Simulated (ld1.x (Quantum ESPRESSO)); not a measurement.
**A TM potential for dysprosium, from input to tests**

Task: generate the file, and judge it by its errors in other configurations, its logarithmic derivatives, its ghosts and its cutoff.

The numbers are computed with ld1.x (Quantum ESPRESSO) 7.5 (LDA (PW92), scalar-relativistic, spin-unpolarised reference atom).

## Step 1: Starting point

Typed settings, in words:

* element: dysprosium (Dy, Z = 66)
* type: norm-conserving Troullier–Martins (Kleinman–Bylander form)
* frozen core: [Xe]
* valence charge: 12
* reference configuration: 4f10 5d0 6s2 6p0
* partial waves: 6p (bound, empty): rc 3.85 bohr; 5d (bound, empty): rc 3.40 bohr; 4f (bound): rc 1.30 bohr; 6s (bound): rc 3.60 bohr
* local potential: the s channel
* core correction: not asked for

The outer shells as boxes (Hund's rule for the drawing; the calculation is spin-unpolarised):

```
[Xe] core
4f [↑↓][↑↓][↑↓][↑ ][↑ ][↑ ][↑ ]
5d [  ][  ][  ][  ][  ]
6s [↑↓]
6p [  ][  ][  ]
```

## Step 2: The generation run

Contents of Dy.in:

```
 &input
   title='Dy', zed=66., rel=1, dft='PW', iswitch=3,
   config='[Xe] 4f10 5d0 6s2 6p0',
   nld=4, rlderiv=4.20, eminld=-2.0, emaxld=5.0, deld=0.02
 /
 &inputp
   pseudotype=2, tm=.true., lloc=0,
   nlcc=.false.,
   file_pseudopw='Dy.UPF', file_wfcaegen='ae.wfc', file_wfcncgen='nc.wfc', file_beta='beta', file_chi='chi'
 /
4
6P  2  1   0.00   0.00  3.85  3.85  0.0
5D  3  2   0.00   0.00  3.40  3.40  0.0
4F  4  3  10.00   0.00  1.30  1.30  0.0
6S  1  0   2.00   0.00  3.60  3.60  0.0
 &test
   configts(1)='4f10 5d0 6s2 6p0'
 /
```

On the command line:

```sh
$ ld1.x < Dy.in > Dy.out
```

The output, Dy.out (without the banner and most projector matrices):

```text
     Program LD1 v.7.5
     --------------------------- All-electron run ----------------------------

     Dy
     scalar relativistic calculation

     atomic number is 66.00
     dft =PW   lsd =0 sic =0 latt =0  beta=0.20 tr2=1.0E-14
     Exchange-correlation= PW
                           (   1   4   0   0   0   0   0)
     mesh =1265 r(mesh) = 100.51885 a.u. xmin = -7.00 dx = 0.01250
     1 Ry =  13.60569312 eV, c = 137.03599908

     n l     nl                  e(Ry)          e(Ha)          e(eV)
     1 0     1S 1( 2.00)     -3940.5108     -1970.2554    -53613.3811
     2 0     2S 1( 2.00)      -656.2677      -328.1338     -8928.9766
     2 1     2P 1( 6.00)      -582.5307      -291.2654     -7925.7346
     3 0     3S 1( 2.00)      -146.0383       -73.0192     -1986.9525
     3 1     3P 1( 6.00)      -123.4043       -61.7022     -1679.0012
     4 0     4S 1( 2.00)       -28.8429       -14.4215      -392.4281
     4 1     4P 1( 6.00)       -21.3877       -10.6939      -290.9949
     3 2     3D 1(10.00)       -94.2435       -47.1218     -1282.2484
     5 0     5S 1( 2.00)        -3.6064        -1.8032       -49.0679
     5 1     5P 1( 6.00)        -1.8726        -0.9363       -25.4775
     4 2     4D 1(10.00)       -11.2357        -5.6179      -152.8701
     4 3     4F 1(10.00)        -0.2441        -0.1221        -3.3217
     5 2     5D 1( 0.00)        -0.0981        -0.0490        -1.3345
     6 0     6S 1( 2.00)        -0.2863        -0.1432        -3.8958
     6 1     6P 1( 0.00)        -0.0888        -0.0444        -1.2077

     final scf error:  6.4E-15 reached in  30 iterations

     Etot =  -24298.709171 Ry,  -12149.354586 Ha, -330600.780272 eV

     Ekin =   26211.178094 Ry,   13105.589047 Ha,  356621.245542 eV
     Encl =  -59481.747355 Ry,  -29740.873677 Ha, -809290.400931 eV
     Eh   =    9482.026517 Ry,    4741.013259 Ha,  129009.542978 eV
     Exc  =    -510.166428 Ry,    -255.083214 Ha,   -6941.167861 eV

     normalization and overlap integrals

     s(1S/1S) =  1.000000  <r> =   0.0211  <r2> =    0.0006  r(max) =   0.0134
     s(2S/2S) =  1.000000  <r> =   0.0898  <r2> =    0.0095  r(max) =   0.0760
     s(2P/2P) =  1.000000  <r> =   0.0795  <r2> =    0.0077  r(max) =   0.0614
     s(3S/3S) =  1.000000  <r> =   0.2348  <r2> =    0.0630  r(max) =   0.2145
     s(3P/3P) =  1.000000  <r> =   0.2336  <r2> =    0.0632  r(max) =   0.2118
     s(4S/4S) =  1.000000  <r> =   0.5302  <r2> =    0.3174  r(max) =   0.4955
     s(4P/4P) =  1.000000  <r> =   0.5619  <r2> =    0.3594  r(max) =   0.5145
     s(3D/3D) =  1.000000  <r> =   0.2122  <r2> =    0.0529  r(max) =   0.1734
     s(5S/5S) =  1.000000  <r> =   1.3004  <r2> =    1.9069  r(max) =   1.1593
     s(5P/5P) =  1.000000  <r> =   1.5485  <r2> =    2.7386  r(max) =   1.3302
     s(4D/4D) =  1.000000  <r> =   0.6101  <r2> =    0.4323  r(max) =   0.5341
     s(4F/4F) =  1.000001  <r> =   0.8812  <r2> =    1.0914  r(max) =   0.5408
     s(5D/5D) =  1.000000  <r> =   3.4152  <r2> =   15.0001  r(max) =   2.1390
     s(6S/6S) =  1.000000  <r> =   4.0568  <r2> =   18.7713  r(max) =   3.3968
     s(6P/6P) =  1.000000  <r> =   5.8278  <r2> =   39.2004  r(max) =   4.7605

     ------------------------ End of All-electron run ------------------------

     --------------------- Generating NC pseudopotential ---------------------

      Generating local pot.: lloc=0, matching radius rcloc =   3.6000

      Wfc   6P  rcut= 3.898  Using Troullier-Martins method

      Wfc   5D  rcut= 3.440  Using Troullier-Martins method

      Wfc   4F  rcut= 1.297  Using Troullier-Martins method

     ------------------- End of pseudopotential generation -------------------

     [... the all-electron block is printed once more ...]


     Computing logarithmic derivative in   4.17500

       Warning: n=4, l=3 expected 0 nodes, found 1
       Setting wfc to zero for this iteration
       (This warning will only be printed once per wavefunction)

     Computing logarithmic derivative in   4.17500
     Computing the partial wave expansion
       no projector for channel:   0
     R is outside the sphere for l=    1 j= 0.00
     R is outside the sphere for l=    2 j= 0.00
     R is outside the sphere for l=    3 j= 0.00

     ---------------------- Testing the pseudopotential ----------------------

     Dy
     scalar relativistic calculation

     atomic number is 66.00   valence charge is 12.00
     dft =PW   lsd =0 sic =0 latt =0  beta=0.20 tr2=1.0E-14
     mesh =1265 r(mesh) = 100.51885 xmin = -7.00 dx = 0.01250

     n l     nl             e AE (Ry)        e PS (Ry)    De AE-PS (Ry)
     4 3     4F   1(10.00)       -0.24414       -0.24413       -0.00001
     3 2     5D   1( 0.00)       -0.09808       -0.09808       -0.00000
     1 0     6S   1( 2.00)       -0.28634       -0.28634        0.00000
     2 1     6P   1( 0.00)       -0.08876       -0.08876       -0.00000

     eps = 5.6E-15  iter = 18

     Etot =  -24298.709171 Ry,  -12149.354586 Ha, -330600.780272 eV
     Etotps =  -111.686305 Ry,     -55.843153 Ha,   -1519.569594 eV

     Ekin =     298.697028 Ry,     149.348514 Ha,    4063.980106 eV
     Encl =    -194.692277 Ry,     -97.346139 Ha,   -2648.923379 eV
     Ehrt =     114.189481 Ry,      57.094741 Ha,    1553.627043 eV
     Ecxc =     -17.521635 Ry,      -8.760818 Ha,    -238.393989 eV
     Epseu=    -312.358903 Ry,    -156.179451 Ha,   -4249.859375 eV

     ---------------------- End of pseudopotential test ----------------------
```

Wall time 3.5 s (1 thread of Neoverse-V1, shared host). (Generation and the later configuration tests together.)

All-electron and pseudo partial waves u(r) = r·R(r), from the program's wave files:

```tsv
r (bohr)	6s AE	6s PS
0.192	-0.0999	0.0135
0.385	0.1476	0.0279
0.578	0.0404	0.0441
0.770	-0.1592	0.0629
0.962	-0.2500	0.0855
1.155	-0.2285	0.1132
1.348	-0.1389	0.1468
1.540	-0.0209	0.1869
1.732	0.1009	0.2336
1.925	0.2136	0.2863
2.118	0.3102	0.3424
2.310	0.3886	0.3980
2.502	0.4496	0.4492
2.695	0.4950	0.4924
2.888	0.5265	0.5247
3.080	0.5460	0.5453
3.272	0.5556	0.5554
3.465	0.5569	0.5569
3.658	0.5515	0.5515
3.850	0.5408	0.5408
4.043	0.5258	0.5258
4.235	0.5076	0.5076
4.428	0.4870	0.4870
4.620	0.4647	0.4647
4.812	0.4414	0.4414
5.005	0.4174	0.4174
```

[end of part 1 of 2]
